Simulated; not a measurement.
# HgF: the cost of one run

Program: an electronic-structure code. Level of theory: DFT PBE, scalar-relativistic, plane waves, PAW. These are calculated values, not measurements.

### Step 1. The structure to begin with

Symmetry: I4/mmm, No. 139, tetragonal system. Conventional cell: a = 3.660 Å, b = 3.660 Å, c = 10.900 Å, α = 90.00°, β = 90.00°, γ = 90.00°. Hg (site symmetry 4mm) is surrounded by 1 F at 2.31 Å and 1 Hg at 2.42 Å. F (site symmetry 4mm) has 1 Hg at 2.31 Å as nearest neighbours.

Structure file:

```cif
data_structure
_symmetry_space_group_name_H-M 'P 1'
_symmetry_Int_Tables_number 1
_cell_length_a 6.0333
_cell_length_b 6.0333
_cell_length_c 6.0333
_cell_angle_alpha 144.686
_cell_angle_beta 144.686
_cell_angle_gamma 50.803
_cell_volume 73.01
loop_
_atom_site_label
_atom_site_type_symbol
_atom_site_fract_x
_atom_site_fract_y
_atom_site_fract_z
_atom_site_occupancy
Hg1 Hg 0.11100 0.11100 0.00000 1
Hg2 Hg 0.88900 0.88900 0.00000 1
F1 F 0.32300 0.32300 0.00000 1
F2 F 0.67700 0.67700 0.00000 1
```

The structure comes from the Crystallography Open Database.

### Step 2. Ground state at the listed geometry

Input file input.yaml:

```yaml
crystal:
  lattice:
    - [-1.83, 1.83, 5.45]
    - [1.83, -1.83, 5.45]
    - [1.83, 1.83, -5.45]
  atoms:
    - { symbol: Hg, position: [0.111, 0.111, 0.0] }
    - { symbol: Hg, position: [0.889, 0.889, 0.0] }
    - { symbol: F, position: [0.323, 0.323, 0.0] }
    - { symbol: F, position: [0.677, 0.677, 0.0] }
basis:
  ecutwfc: 420
  fft_grid_basis: typed
kpoints:
  mp_grid: { grid: [12, 12, 12] }
hamiltonian:
  xc: pbe
scf:
  occupations: { method: gaussian, width: 0.05 }
output:
  forces: true
  stress: true
  eigenvalues: true
  bader: true
  write_density: true
  volumetric_format: npy
  elf: true
```

The run is started by

```bash
dft run input.yaml --threads 1 --pin off --max-ram 2560MiB --backend cpu --events-out ev --progress --plain --runs-dir out
```

Q: Estimate wall time and peak memory on 1 thread of Intel Xeon Platinum 8559C (Emerald Rapids), shared host.

About 31 s, with a peak of 0.62 GiB.
